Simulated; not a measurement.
**wB97X/def2-SVPD run of SiBr2 (SMILES Br[Si]Br)**

Aim: the energy change on altering one bond length of SiBr2 at wB97X/def2-SVPD, from 2 runs. 

Program for the calculation: unnamed code.

26 further runs of the same task are left out: 1 that didn't finish, 25 set aside as unsound or not needed. Runs told in other sessions of the task aren't counted.

### Step 1. Starting point

SiBr2: 3 atoms, total charge 0, spin state singlet. SMILES: `Br[Si]Br`. The shape is that of a PBE0-D4/def2-TZVP optimisation.

Bond lengths: Br1–Si2 2.249 Å, Si2–Br3 2.249 Å. Angles: Br1–Si2–Br3 101.9°.

### Step 2. A single-point energy at wB97X/def2-SVPD

Input file in.yaml:

```yaml
crystal:
  periodic: [false, false, false]
  atoms:
    - {symbol: Br, position_ang: [0.975100, 1.342100, 0.670900]}
    - {symbol: Si, position_ang: [-0.770000, 0.385700, -0.376400]}
    - {symbol: Br, position_ang: [-0.216000, -1.792600, -0.307800]}
basis:
  gaussian: {orbitals: def2-SVPD}
hamiltonian: {xc: {name: wB97X}}
accuracy: high
output: {orbitals: {seedname: orbitals}}
```

On the command line:

```console
$ dft run in.yaml --threads 1 --pin off --max-ram 2610MiB --events-out events.jsonl --progress --plain --runs-dir runs
```

The program printed:

```text
Warning: RAYON_NUM_THREADS=1 ignored (pool sized by the plan → 1); use --threads N
Functional definition: wB97X
  name "wB97X"
  parameter omega = 0.3/bohr
  parameter cx = 0.157706
  parameter cx1 = 0.726479
  parameter cx2 = 1.04760
  parameter cx3 = -5.70635
  parameter cx4 = 13.2794
  parameter css1 = -4.33879
  parameter css2 = 18.2308
  parameter css3 = -31.7430
  parameter css4 = 17.2901
  parameter cos1 = 2.37031
  parameter cos2 = -11.3995
  parameter cos3 = 6.58405
  parameter cos4 = -3.78132
  exchange = spin_sum(e_x_unif_sr(omega)*poly(b97_u_x, 1 - cx, cx1, cx2, cx3, cx4)) + cx*exact_x_sr(omega)
      + exact_x_lr(omega)
  correlation = spin_sum(e_c_pw_same_spin*poly(b97_u_same, 1, css1, css2, css3, css4))
      + integral(e_c_pw_opposite_spin*poly(b97_u_opposite, 1, cos1, cos2, cos3, cos4))
1832 factors; integrals over basis functions are off by at most 4.6e-9 eV
453 factors; integrals over basis functions are off by at most 2.1e-9 eV
mean field evaluation 1: about -147952.7499 eV, gradient 1.6e1 eV
mean field evaluation 2: about -147953.2096 eV, gradient 1.3e1 eV
mean field evaluation 4: about -147953.7268 eV, gradient 5.3e-1 eV
mean field evaluation 8: about -147953.7769 eV, gradient 5.8e-2 eV
mean field evaluation 16: about -147953.7770 eV, gradient 4.9e-5 eV
mean field -147953.77695071 eV, -5437.2010162667 hartree, gradient 6.5e-8 eV, S^2 0.000000; 0 other end points of the search recorded, 0 dependent functions left out
reference -147953.77694756 eV, -5437.2010161511 hartree; 42, 42 occupied and 64, 64 virtual orbitals, 1832 factors
Total energy: -147953.77694756 eV, -5437.2010161511 hartree
```

Run time: 32 s. Hardware: 1 thread of Arm Neoverse V2, shared host; peak memory 0.62 GiB.

### Step 3. The distorted shape at the same level

Input file input.yaml:

```yaml
crystal:
  periodic: [false, false, false]
  atoms:
    - {symbol: Br, position_ang: [0.310305, 3.956040, 0.588581]}
    - {symbol: Si, position_ang: [-1.434795, 2.999640, -0.458719]}
    - {symbol: Br, position_ang: [-0.216000, -1.792600, -0.307800]}
basis:
  gaussian:
    orbitals: def2-SVPD
magnetization:
  spin_polarized: false
hamiltonian:
  xc: {name: wB97X}
accuracy: high
output: {orbitals: {seedname: orbitals}}
```

On the command line:

```console
$ dft run input.yaml --threads 1 --pin off --max-ram 2610MiB --events-out events.jsonl --progress --plain --runs-dir runs
```

The program printed, cut to the lines that bear on the results:

```text
Warning: RAYON_NUM_THREADS=1 ignored (pool sized by the plan → 1); use --threads N
[... 2 set-up lines as earlier in the session ...]
[...]
      + exact_x_lr(omega)
[...]
      + integral(e_c_pw_opposite_spin*poly(b97_u_opposite, 1, cos1, cos2, cos3, cos4))
1767 factors; integrals over basis functions are off by at most 4.6e-9 eV
506 factors; integrals over basis functions are off by at most 1.6e-9 eV
[...]
mean field -147949.38722557 eV, -5437.0396968430 hartree, gradient 2.3e-8 eV, S^2 0.000000; 4 other end points of the search recorded, 0 dependent functions left out
reference -147949.38722173 eV, -5437.0396967019 hartree; 42, 42 occupied and 64, 64 virtual orbitals, 1767 factors
Total energy: -147949.38722173 eV, -5437.0396967019 hartree
```

It took 50 s on 1 thread of Arm Neoverse V2, shared host; peak memory 0.62 GiB.

### Step 4. Summary of results

At wB97X/def2-SVPD:

| quantity | value |
| --- | --- |
| first shape: total energy | -5437.20102 Eh |
| first shape: HOMO energy | -9.78 eV |
| first shape: LUMO energy | -1.15 eV |
| first shape: HOMO–LUMO gap | 8.63 eV |
| distorted shape: total energy | -5437.03970 Eh |
| distorted shape: HOMO energy | -7.51 eV |
| distorted shape: LUMO energy | -3.88 eV |
| distorted shape: HOMO–LUMO gap | 3.63 eV |
| energy change with the Si2–Br3 bond stretched from 2.249 to 4.947 Å | 4.390 eV |

What this shows: One bond (distorted shape) is far stretched, which a spin-restricted single reference describes badly; a broken-symmetry solution may lie lower. With the Si2–Br3 bond stretched from 2.249 to 4.947 Å the energy rises by 4.39 eV (101 kcal/mol). The first shape isn't relaxed at this level, so the change isn't measured from a minimum. A restricted reference can't describe the breaking bond well at this length.
